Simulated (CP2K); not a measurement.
**GaNH3O (SMILES [NH2][Ga][OH]) at UMP2/cc-pVDZ (ngrids 4)**

Aim: the energy difference between two shapes of GaNH3O at UMP2/cc-pVDZ (ngrids 4), from 2 runs. 

The calculation is run with CP2K 2026.2.

1 further run of the same task is left out (it didn't finish).

**1. Starting point**

GaNH3O has 6 atoms, charge 0, and is taken as a doublet. As SMILES, `[NH2][Ga][OH]`. Geometry: relaxed at PBE0-D4/def2-TZVP. This is one conformer, not always the lowest.

Bond lengths: N1–Ga2 1.856 Å, Ga2–O3 1.803 Å, N1–H4 1.010 Å, N1–H5 1.013 Å, O3–H6 0.962 Å. Angles: N1–Ga2–O3 117.5°, Ga2–N1–H4 117.4°, Ga2–N1–H5 116.4°, Ga2–O3–H6 112.9°, H4–N1–H5 109.3°.

**2. A single-point energy at UMP2/cc-pVDZ (ngrids 4)**

Contents of calc.inp:

```
&GLOBAL
  PROJECT_NAME calc
  RUN_TYPE ENERGY
  PRINT_LEVEL MEDIUM
&END
&FORCE_EVAL
  METHOD QS
  &DFT
    BASIS_SET_FILE_NAME ./cc_pvdz.basis
    POTENTIAL_FILE_NAME POTENTIAL
    MULTIPLICITY 2
    UNRESTRICTED_KOHN_SHAM T
    &QS
      METHOD GAPW
      EPS_DEFAULT 1.0E-10
    &END
    &MGRID
      CUTOFF 280
      REL_CUTOFF 60
      NGRIDS 4
    &END
    &POISSON
      PERIODIC NONE
      POISSON_SOLVER WAVELET
    &END
    &SCF
      SCF_GUESS ATOMIC
      EPS_SCF 1.0E-06
      MAX_SCF 50
      &OT
        MINIMIZER CG
        PRECONDITIONER FULL_ALL
      &END
      &OUTER_SCF
        EPS_SCF 1.0E-06
        MAX_SCF 8
      &END
    &END
    &XC
      &XC_FUNCTIONAL NONE
      &END
      &HF
        FRACTION 1
        &SCREENING
          EPS_SCHWARZ 1.0E-09
        &END
        &MEMORY
          MAX_MEMORY 1050
        &END
      &END
      &WF_CORRELATION
        &MP2
          METHOD DIRECT_CANONICAL
        &END
        MEMORY 900
      &END
    &END
    &PRINT
      &MOMENTS
        PERIODIC F
        REFERENCE COM
        MAX_MOMENT 1
      &END
      &MO_CUBES
        NLUMO 1
        NHOMO -1
        WRITE_CUBE F
      &END
      &HIRSHFELD OFF
      &END
    &END
  &END
  &SUBSYS
    &CELL
      ABC 10 10 10
      PERIODIC NONE
    &END
    &COORD
      N      0.818300     0.748100    -0.272500
      Ga     0.079400    -0.917100    -0.625000
      O     -1.211000    -1.506700     0.487100
      H      1.452600     1.129700    -0.959600
      H      0.176800     1.471700     0.028300
      H     -1.274100    -0.989600     1.295500
    &END
    &TOPOLOGY
      &CENTER_COORDINATES
      &END
    &END
    &KIND N
      BASIS_SET cc-pVDZ
      POTENTIAL ALL
    &END
    &KIND Ga
      BASIS_SET cc-pVDZ
      POTENTIAL ALL
    &END
    &KIND O
      BASIS_SET cc-pVDZ
      POTENTIAL ALL
    &END
    &KIND H
      BASIS_SET cc-pVDZ
      POTENTIAL ALL
    &END
  &END
&END
```

Launch:

```sh
$ OMP_NUM_THREADS=1 cp2k.psmp calc.inp > calc.out
```

The program printed:

```text
CP2K| version string:                                       CP2K version 2026.2
[...]
 GLOBAL| Method name                                                        CP2K
[...]
 GLOBAL| Run type                                                         ENERGY
[...]
 DFT| Spin unrestricted (spin-polarized) Kohn-Sham calculation               UKS
 DFT| Multiplicity                                                             2
[...]
 DFT| Charge                                                                   0
[...]
 QS| Method:                                                                GAPW
[...]
 QS| Density cutoff [a.u.]:                                                140.0
[...]
 QS| Relative density cutoff [a.u.]:                                        30.0
[...]
                             - Atoms:                                          6
[...]
                             - Spherical basis functions:                     70
[...]
 Number of electrons:                                                         25
[...]
     1 OT CG       0.15E+00   15.0     0.33378247     -1968.2089507530 -1.97E+03
[...]
    17 OT CG       0.44E+00    0.6     0.00000070     -2054.2974185597 -5.22E-09
  *** SCF run converged in    17 steps ***
[...]
  Overlap energy of the core charge distribution:               0.00000053432661
  Self energy of the core charge distribution:               -678.19233291847138
  Core Hamiltonian energy:                                  -1499.63606433683935
  Hartree energy:                                             143.79147259167894
  Exchange-correlation energy:                                  0.00000000000000
  Hartree-Fock Exchange energy:                               -89.54306444689624
[...]
                     Mulliken Population Analysis
 #  Atom  Element  Kind  Atomic population (alpha,beta) Net charge  Spin moment
       1     N        1         3.811398     3.697132    -0.508529     0.114266
       2     Ga       2        15.565767    14.731575     0.702658     0.834192
       3     O        3         4.315298     4.282311    -0.597609     0.032987
       4     H        4         0.434387     0.443517     0.122097    -0.009130
       5     H        4         0.450639     0.438910     0.110451     0.011729
       6     H        4         0.422511     0.406556     0.170932     0.015955
 # Total charge and spin       25.000000    24.000000    -0.000000     1.000000
[...]
  Dipole moment [Debye]
    X=  0.7530270E+00 Y=  0.1948267E+01 Z= -0.6242059E+00  Total=      2.1800061
[...]
 HOMO - LUMO gap [eV] :   11.747205
[...]
 ENERGY| Total FORCE_EVAL ( QS ) energy [hartree]          -2054.743194649058751
[...]
```

Run time: 2 min. Hardware: 1 thread of Arm Neoverse V2, shared host; peak memory 0.6 GiB.

**3. The distorted shape, same level**

Contents of molecule.inp:

```
&GLOBAL
   PROJECT_NAME molecule
   RUN_TYPE ENERGY
   PRINT_LEVEL MEDIUM
&END GLOBAL

&FORCE_EVAL
   METHOD QS
   &DFT
      BASIS_SET_FILE_NAME ./cc_pvdz.basis
      POTENTIAL_FILE_NAME POTENTIAL
      MULTIPLICITY 2
      UKS T
      &QS
         METHOD GAPW
         EPS_DEFAULT 1.0E-10
      &END QS
      &MGRID
         CUTOFF 280
         REL_CUTOFF 60
         NGRIDS 4
      &END MGRID
      ! cluster boundary conditions
      &POISSON
         PERIODIC NONE
         POISSON_SOLVER WAVELET
      &END POISSON
      &SCF
         SCF_GUESS ATOMIC
         EPS_SCF 1.0E-06
         MAX_SCF 50
         &OT
            MINIMIZER CG
            PRECONDITIONER FULL_ALL
         &END OT
         &OUTER_SCF
            EPS_SCF 1.0E-06
            MAX_SCF 8
         &END OUTER_SCF
      &END SCF
      &XC
         &XC_FUNCTIONAL NONE
         &END XC_FUNCTIONAL
         &HF
            FRACTION 1
            &SCREENING
               EPS_SCHWARZ 1.0E-09
            &END SCREENING
            &MEMORY
               MAX_MEMORY 1050
            &END MEMORY
         &END HF
         ! correlation from orbitals
         &WF_CORRELATION
            &MP2
               METHOD DIRECT_CANONICAL
            &END MP2
            MEMORY 900
         &END WF_CORRELATION
      &END XC
      ! extra output
      &PRINT
         &MOMENTS
            PERIODIC F
            REFERENCE COM
            MAX_MOMENT 1
         &END MOMENTS
         &MO_CUBES
            NLUMO 1
            NHOMO -1
            WRITE_CUBE F
         &END MO_CUBES
         &HIRSHFELD OFF
         &END HIRSHFELD
      &END PRINT
   &END DFT
   &SUBSYS
      ! box in angstrom
      &CELL
         ABC 9.9 9.9 9.9
         PERIODIC NONE
      &END CELL
      &COORD
         N      0.811610     0.784046    -0.293133
         Ga     0.057864    -0.886679    -0.624420
         O     -1.222658    -1.457069     0.492698
         H      1.501760     1.153860    -0.974513
         H      0.178449     1.482544     0.033076
         H     -1.279781    -1.032175     1.271325
      &END COORD
      &TOPOLOGY
         &CENTER_COORDINATES
         &END CENTER_COORDINATES
      &END TOPOLOGY
      &KIND N
         BASIS_SET cc-pVDZ
         POTENTIAL ALL
      &END KIND
      &KIND Ga
         BASIS_SET cc-pVDZ
         POTENTIAL ALL
      &END KIND
      &KIND O
         BASIS_SET cc-pVDZ
         POTENTIAL ALL
      &END KIND
      &KIND H
         BASIS_SET cc-pVDZ
         POTENTIAL ALL
      &END KIND
   &END SUBSYS
&END FORCE_EVAL
```

Launch:

```sh
$ OMP_NUM_THREADS=1 cp2k.psmp molecule.inp > molecule.out
```

The program printed:

```text
CP2K| version string:                                       CP2K version 2026.2
[...]
 GLOBAL| Method name                                                        CP2K
[...]
 GLOBAL| Run type                                                         ENERGY
[...]
 DFT| Spin unrestricted (spin-polarized) Kohn-Sham calculation               UKS
 DFT| Multiplicity                                                             2
[...]
 DFT| Charge                                                                   0
[...]
 QS| Method:                                                                GAPW
[...]
 QS| Density cutoff [a.u.]:                                                140.0
[...]
 QS| Relative density cutoff [a.u.]:                                        30.0
[...]
                             - Atoms:                                          6
[...]
                             - Spherical basis functions:                     70
[...]
 Number of electrons:                                                         25
[...]
     1 OT CG       0.15E+00   15.1     0.33618064     -1967.9935026310 -1.97E+03
[...]
    12 OT CG       0.61E+00    0.5     0.00000098     -2054.2920414946 -7.56E-09
  *** SCF run converged in    12 steps ***
[...]
  Overlap energy of the core charge distribution:               0.00000110604201
  Self energy of the core charge distribution:               -678.19233291847138
  Core Hamiltonian energy:                                  -1499.51518581308210
  Hartree energy:                                             143.69965747868378
  Exchange-correlation energy:                                  0.00000000000000
  Hartree-Fock Exchange energy:                               -89.57963337176450
[...]
                     Mulliken Population Analysis
 #  Atom  Element  Kind  Atomic population (alpha,beta) Net charge  Spin moment
       1     N        1         3.818769     3.701926    -0.520695     0.116843
       2     Ga       2        15.566398    14.730776     0.702826     0.835622
       3     O        3         4.294626     4.263002    -0.557628     0.031624
       4     H        4         0.427927     0.437237     0.134837    -0.009310
       5     H        4         0.450233     0.438843     0.110924     0.011390
       6     H        4         0.442048     0.428217     0.129735     0.013831
 # Total charge and spin       25.000000    24.000000     0.000000     1.000000
[...]
  Dipole moment [Debye]
    X=  0.8057020E+00 Y=  0.1782543E+01 Z= -0.5410839E+00  Total=      2.0296270
[...]
 HOMO - LUMO gap [eV] :   11.709818
[...]
 ENERGY| Total FORCE_EVAL ( QS ) energy [hartree]          -2054.734686174191211
[...]
```

Run time: 1.7 min. Hardware: 1 thread of Arm Neoverse V2, shared host; peak memory 0.49 GiB.

**4. What came out**

Level: UMP2/cc-pVDZ (ngrids 4).

| quantity | value |
| --- | --- |
| first shape: total energy | -2054.74319 Eh |
| first shape: dipole moment (of the density that the program reports) | 2.18 D |
| first shape: HOMO energy (Hartree–Fock orbitals) (highest over α and β) | -8.80 eV |
| first shape: LUMO energy (Hartree–Fock orbitals) (lowest over α and β) | 1.01 eV |
| first shape: correlation energy | -445.8 mEh |
| first shape: ⟨S²⟩ of the reference determinant | 0.756 |
| distorted shape: total energy | -2054.73469 Eh |
| distorted shape: dipole moment (of the density that the program reports) | 2.03 D |
| distorted shape: HOMO energy (Hartree–Fock orbitals) (highest over α and β) | -8.79 eV |
| distorted shape: LUMO energy (Hartree–Fock orbitals) (lowest over α and β) | 1.05 eV |
| distorted shape: correlation energy | -442.6 mEh |
| distorted shape: ⟨S²⟩ of the reference determinant | 0.756 |
| energy change with the atoms displaced | 0.232 eV |

In words: With the atoms displaced the energy rises by 0.23 eV (5.3 kcal/mol). The first shape isn't relaxed at this level, so the change isn't measured from a minimum.
